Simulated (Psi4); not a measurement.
**AuBr (bromogold): a chain of runs**

We compute a geometry optimisation (PBE0/def2-SVP), then vibrational wavenumbers of AuBr (bromogold). 

The results are computed with Psi4 1.11.

## Step 1: The structure to begin with

AuBr: 2 atoms, total charge 0, spin state singlet. As SMILES, `[Br][Au]`. Geometry: relaxed at PBE0-D4/def2-TZVP. The run starts from this shape.

Bond lengths: Br1–Au2 2.350 Å.

## Step 2: A geometry optimisation at PBE0/def2-SVP (density fitting, core potential) (run 1)

job.dat

```
memory 1.6 GB

molecule m {
  Br
  Au 1 2.350278
}

set basis def2-SVP
set geom_maxiter 60

energy_value, wavefunction = optimize("pbe0", return_wfn=True)
```

The run is started by

```console
$ psi4 -n 1 job.dat job.out
```

job.out:

```text
Psi4 1.11 release

gradient() will perform analytic gradient computation.

   => Loading Basis Set <=

    Name: DEF2-SVP
    Role: ORBITAL
    Keyword: BASIS

    !!!  WARNING: ECP capability is in beta. Please check occupations closely.  !!!

         ---------------------------------------------------------
                                   SCF
                              RKS Reference
                        1 Threads,   1525 MiB Core
         ---------------------------------------------------------

  ==> Geometry <==

    Molecular point group: c2v
    Full point group: C_inf_v

    Geometry (in Angstrom), charge = 0, multiplicity = 1:

       Center              X                  Y                   Z               Mass
    ------------   -----------------  -----------------  -----------------  -----------------
         BR           0.000000000000     0.000000000000    -1.677968539200    78.918337600000
         AU           0.000000000000     0.000000000000     0.672309460800   196.966568790000

  Running in c2v symmetry.

  Rotational constants: A = ************  B =      0.05416  C =      0.05416 [cm^-1]
  Rotational constants: A = ************  B =   1623.81378  C =   1623.81378 [MHz]
  Nuclear repulsion =  149.728179005015591

  Charge       = 0
  Multiplicity = 1
  Electrons    = 54
  Nalpha       = 27
  Nbeta        = 27

  ==> Algorithm <==

  SCF Algorithm Type is DF.
  DIIS enabled.
  MOM disabled.
  Fractional occupation disabled.
  Guess Type is SAD.
  Energy threshold   = 1.00e-08
  Density threshold  = 1.00e-08
  Integral threshold = 1.00e-12

  ==> Primary Basis <==

  Basis Set: DEF2-SVP
    Blend: DEF2-SVP
    Number of shells: 24
    Number of basis functions: 64
    Number of Cartesian functions: 72
    Spherical Harmonics?: true
    Max angular momentum: 3

  Core potential: DEF2-SVP
    Number of shells: 4
    Number of ECP primitives: 14
    Number of ECP core electrons: 60
    Max angular momentum: 3

  ==> DFT Potential <==

   => LibXC <=

    Version 7.1.2

   => Composite Functional: PBE0 <=

    PBE0 Hyb-GGA Exchange-Correlation Functional

    Deriv               =              1
    GGA                 =           TRUE
    Meta                =          FALSE

    Exchange Hybrid     =           TRUE
    MP2 Hybrid          =          FALSE

   => Exchange Functionals <=

    0.7500   Perdew, Burke & Ernzerhof

   => Exact (HF) Exchange <=

    0.2500               HF

   => Correlation Functionals <=

    1.0000   Perdew, Burke & Ernzerhof

   => LibXC Density Thresholds  <==

    XC_HYB_GGA_XC_PBEH:  1.00E-15

   => Molecular Quadrature <=

    Radial Scheme          =       TREUTLER
    Pruning Scheme         =           NONE
    Nuclear Scheme         =       TREUTLER

    Blocking Scheme        =         OCTREE
    BS radius alpha        =              1
    Pruning alpha          =              1
    Radial Points          =             75
    Spherical Points       =            302
    Total Points           =          42376
    Total Blocks           =            406
    Max Points             =            255
    Max Functions          =             62
    Weights Tolerance      =       1.00E-15

   => Loading Basis Set <=

    Name: (DEF2-SVP AUX)
    Role: JKFIT
    Keyword: DF_BASIS_SCF

  ==> Integral Setup <==

  DFHelper Memory: AOs need 0.019 GiB; user supplied 1.057 GiB.
  SCF_SUBTYPE=INCORE selected. In-core MEM_DF algorithm will be used.
  Using in-core AOs.

  ==> MemDFJK: Density-Fitted J/K Matrices <==

    J tasked:                   Yes
    K tasked:                   Yes
    wK tasked:                   No
    Memory [MiB]:              1082
    Algorithm:                 Core
    Schwarz Cutoff:           1E-12
    Mask sparsity (%):       1.1230
    Fitting Condition:        1E-10

   => Auxiliary Basis Set <=

  Basis Set: (DEF2-SVP AUX)
    Blend: DEF2-UNIVERSAL-JKFIT
    Number of shells: 111
    Number of basis functions: 513
    Number of Cartesian functions: 736
    Spherical Harmonics?: true
    Max angular momentum: 6

  Cached 100.0% of DFT collocation blocks in 0.061 [GiB].

  Minimum eigenvalue in the overlap matrix is 1.4402491902E-02.
  Reciprocal condition number of the overlap matrix is 4.0722497112E-03.
    Using symmetric orthogonalization.

  ==> Pre-Iterations <==

  SCF Guess: Superposition of Atomic Densities via on-the-fly atomic UHF (no occupation information).

   -------------------------
    Irrep   Nso     Nmo
   -------------------------
     A1        30      30
     A2         6       6
     B1        14      14
     B2        14      14
   -------------------------
    Total      64      64
   -------------------------

  ==> Iterations <==

                           Total Energy        Delta E     RMS |[F,P]|

[... 1 line left out ...]
   @DF-RKS iter   1: -2708.89611289343338   -1.46126e+00   3.84029e-02 ADIIS/DIIS
[... 1 line left out ...]
   @DF-RKS iter   3: -2709.25194529164582   -1.13832e+00   9.10380e-03 ADIIS/DIIS
[... 1 line left out ...]
   @DF-RKS iter   5: -2709.29018776544035   -5.65559e-03   1.06876e-03 ADIIS/DIIS
[... 1 line left out ...]
   @DF-RKS iter   7: -2709.29085594830394   -2.44308e-05   5.14065e-05 DIIS
[... 1 line left out ...]
   @DF-RKS iter   9: -2709.29085823557807   -9.69876e-08   2.31247e-06 DIIS
[... 1 line left out ...]
   @DF-RKS iter  11: -2709.29085824282720   -1.50067e-10   6.59078e-08 DIIS
[... 1 line left out ...]
  Energy and wave function converged.
[... 32 lines left out ...]
  @DF-RKS Final Energy: -2709.29085824283447
[... 4 lines left out ...]
    One-Electron Energy =               -4119.9558368192956550
[... 1 line left out ...]
    DFT Exchange-Correlation Energy =     -78.5278307234800792
[... 1 line left out ...]
    VV10 Nonlocal Energy =                  0.0000000000000000
[... 15 lines left out ...]
 Dipole X            :          0.0000000            0.0000000            0.0000000
[... 1 line left out ...]
 Dipole Z            :         88.1578774          -86.8424002            1.3154772
[... 110 lines left out ...]
	                                 ==> Convergence Check <==
[... 6 lines left out ...]
	   Step    Total Energy     Delta E     Max Force     RMS Force      Max Disp      RMS Disp   ~
[... 73 lines left out ...]
    Weights Tolerance      =       1.00E-15
[... 44 lines left out ...]
                           Total Energy        Delta E     RMS |[F,P]|
[... 2 lines left out ...]
   @DF-RKS iter   1: -2709.29093793560833   -4.42753e-03   1.08791e-04 ADIIS/DIIS
[... 1 line left out ...]
   @DF-RKS iter   3: -2709.29094644623956   -8.29120e-06   1.14969e-05 DIIS
[... 1 line left out ...]
   @DF-RKS iter   5: -2709.29094654618029   -2.90752e-08   1.59495e-06 DIIS
[... 1 line left out ...]
   @DF-RKS iter   7: -2709.29094654898927   -2.05091e-10   1.28821e-07 DIIS
[... 1 line left out ...]
   @DF-RKS iter   9: -2709.29094654900746   -9.09495e-13   5.35645e-09 DIIS
[... 7 lines left out ...]
    Final Occupation by Irrep:
[... 9 lines left out ...]
    Nuclear Repulsion Energy =            148.4311747759651041
[... 1 line left out ...]
    Two-Electron Energy =                1338.2095807798584701
[... 1 line left out ...]
    Empirical Dispersion Energy =           0.0000000000000000
[... 1 line left out ...]
    Total Energy =                      -2709.2909465490074581
[... 15 lines left out ...]
 Dipole Y            :          0.0000000            0.0000000            0.0000000
[... 40 lines left out ...]
    Weights Tolerance      =       1.00E-15
[... 35 lines left out ...]
	Measures of convergence in internal coordinates in au.
[... 6 lines left out ...]
	  Convergence Criteria     1.00e-06 *    3.00e-04 *             o    1.20e-03 *             o
[... 55 lines left out ...]
  Cached 100.0% of DFT collocation blocks in 0.061 [GiB].

  Minimum eigenvalue in the overlap matrix is 1.4431660167E-02.
  Reciprocal condition number of the overlap matrix is 4.0921368493E-03.
    Using symmetric orthogonalization.

  ==> Iterations <==

                           Total Energy        Delta E     RMS |[F,P]|

   @DF-RKS iter   0: -2709.29121251342485   -2.70929e+03   1.02681e-04
   @DF-RKS iter   1: -2709.29094698923018    2.65524e-04   6.43322e-06 DIIS
   @DF-RKS iter   2: -2709.29094698994413   -7.13953e-10   7.03745e-06 DIIS
   @DF-RKS iter   3: -2709.29094701889062   -2.89465e-08   6.50273e-07 DIIS
   @DF-RKS iter   4: -2709.29094701911754   -2.26919e-10   3.79084e-07 DIIS
   @DF-RKS iter   5: -2709.29094701921167   -9.41327e-11   9.54487e-08 DIIS
   @DF-RKS iter   6: -2709.29094701921986   -8.18545e-12   2.70613e-08 DIIS
   @DF-RKS iter   7: -2709.29094701922031   -4.54747e-13   7.50699e-09 DIIS
  Energy and wave function converged.

  ==> Post-Iterations <==

   Electrons on quadrature grid:
      Ntotal   =   53.9999999310 ; deviation = -6.900e-08

    Orbital Energies [Eh]
    ---------------------

    Doubly Occupied:

       1A1  -483.183415     2A1   -62.616260     3A1   -56.406109
       1B2   -56.402797     1B1   -56.402797     4A1    -8.761332
       5A1    -6.575488     2B1    -6.563407     2B2    -6.563407
[... 5 lines of this table left out ...]
      13A1    -0.306390     6B1    -0.279114     6B2    -0.279114

    Virtual:

      14A1    -0.136691     7B2     0.006841     7B1     0.006841
      15A1     0.066691    16A1     0.124591     8B1     0.408306
       8B2     0.408306    17A1     0.423561    18A1     0.434758
[... 8 lines of this table left out ...]
      14B1     3.527844    28A1     3.701270    29A1    42.591226
      30A1   202.476333

    Final Occupation by Irrep:
             A1    A2    B1    B2
    DOCC [    13,    2,    6,    6 ]
    NA   [    13,    2,    6,    6 ]
    NB   [    13,    2,    6,    6 ]

  @DF-RKS Final Energy: -2709.29094701922031

   => Energetics <=

    Nuclear Repulsion Energy =            148.5068435033364551
    One-Electron Energy =               -4117.5552900775110174
    Two-Electron Energy =                1338.2828322501516141
    DFT Exchange-Correlation Energy =     -78.5253326951969086
    Empirical Dispersion Energy =           0.0000000000000000
    VV10 Nonlocal Energy =                  0.0000000000000000
    Total Energy =                      -2709.2909470192198569

Computation Completed

Properties will be evaluated at   0.000000,   0.000000,   0.000000 [a0]

Properties computed using the SCF density matrix

 Multipole Moments:

 ------------------------------------------------------------------------------------
     Multipole            Electronic (a.u.)      Nuclear  (a.u.)        Total (a.u.)
 ------------------------------------------------------------------------------------

 L = 1.  Multiply by 2.5417464519 to convert [e a0] to [Debye]
 Dipole X            :          0.0000000            0.0000000            0.0000000
 Dipole Y            :          0.0000000            0.0000000            0.0000000
 Dipole Z            :         88.8876224          -87.5566010            1.3310214
 Magnitude           :                                                    1.3310214

 ------------------------------------------------------------------------------------

	total time  =          2 seconds =       0.03 minutes

         ------------------------------------------------------------
                                   SCF GRAD
         ------------------------------------------------------------

  ==> Geometry <==

    Molecular point group: c2v
    Full point group: C_inf_v

    Geometry (in Angstrom), charge = 0, multiplicity = 1:

       Center              X                  Y                   Z               Mass
    ------------   -----------------  -----------------  -----------------  -----------------
         BR           0.000000000000     0.000000000000    -1.691768324444    78.918337600000
         AU           0.000000000000     0.000000000000     0.677838602711   196.966568790000

  Nuclear repulsion =  148.506843503336455

   => Molecular Quadrature <=

    Radial Scheme          =       TREUTLER
    Pruning Scheme         =           NONE
    Nuclear Scheme         =       TREUTLER

    Blocking Scheme        =         OCTREE
    BS radius alpha        =              1
    Pruning alpha          =              1
    Radial Points          =             75
    Spherical Points       =            302
    Total Points           =          42376
    Total Blocks           =            404
    Max Points             =            254
    Max Functions          =             62
    Weights Tolerance      =       1.00E-15

  -Total Gradient:
     Atom            X                  Y                   Z
    ------   -----------------  -----------------  -----------------
       1        0.000000000000    -0.000000000000    -0.000036828095
       2        0.000000000000     0.000000000000    -0.000009277616

	total time  =          1 seconds =       0.02 minutes

    			-----------------------------------------

    			 OPTKING 3.0: for geometry optimizations

    			        with contributions from

    			-----------------------------------------

	                            ===> Fragment 1 <==

	 Z (Atomic Numbers)          Masses                          Geom
	      35.000000            78.918338          0.00000000  0.00000000 -3.19697880
	      79.000000            196.966569         0.00000000  0.00000000  1.28092932

	 - Coordinate -           - BOHR/RAD -       - ANG/DEG -
	 R(1,2)           =         4.477908           2.369607

	        --- Internal Coordinate Step in ANG or DEG, aJ/ANG or AJ/DEG ---
	-------------------------------------------------------------------------------
	           Coordinate      Previous         Force          Change          New
	           ----------      --------        ------          ------        ------
	               R(1,2)       2.36961       -0.00011       -0.00005       2.36955
	-------------------------------------------------------------------------------

	                                 ==> Convergence Check <==

	Measures of convergence in internal coordinates in au.

	Criteria marked as inactive (o), active & met (*), and active & unmet ( ).

	----------------------------------------------------------------------------------------------
	   Step    Total Energy     Delta E     Max Force     RMS Force      Max Disp      RMS Disp
	----------------------------------------------------------------------------------------------
	  Convergence Criteria     1.00e-06 *    3.00e-04 *             o    1.20e-03 *             o
	----------------------------------------------------------------------------------------------
	     3   -2709.29094702   -4.70e-07 *    1.38e-05 *    1.38e-05 o    9.95e-05 *    9.95e-05 o  ~
	----------------------------------------------------------------------------------------------

Next Geometry in Ang
	Fragment 1 (Ang)

	   Br   0.0000000000   0.0000000000  -1.6917419880
	   Au   0.0000000000   0.0000000000   0.6778122663

    Final optimized geometry and variables:
    Molecular point group: c2v
    Full point group: C_inf_v

    Geometry (in Angstrom), charge = 0, multiplicity = 1:

    BR
    AU            1    2.369607

    Psi4 run time: 0:00:10.70

[set-up sections that repeat, and orbital energies of the middle runs, are left out above]
```

On the terminal:

```text
Optimizer: Optimization complete!
```

Wall time 12 s (1 thread of Intel Xeon Platinum 8488C (Sapphire Rapids), shared host); peak memory 0.35 GiB.

The path in brief:

```csv
step,energy from the first frame kept (eV),largest force (eV/Å)
0,0.0000,0.2609
1,-0.0024,0.0174
2,-0.0024,0.0019
```

After the run. Bond lengths: Br1–Au2 2.370 Å.

[end of part 1 of 2]
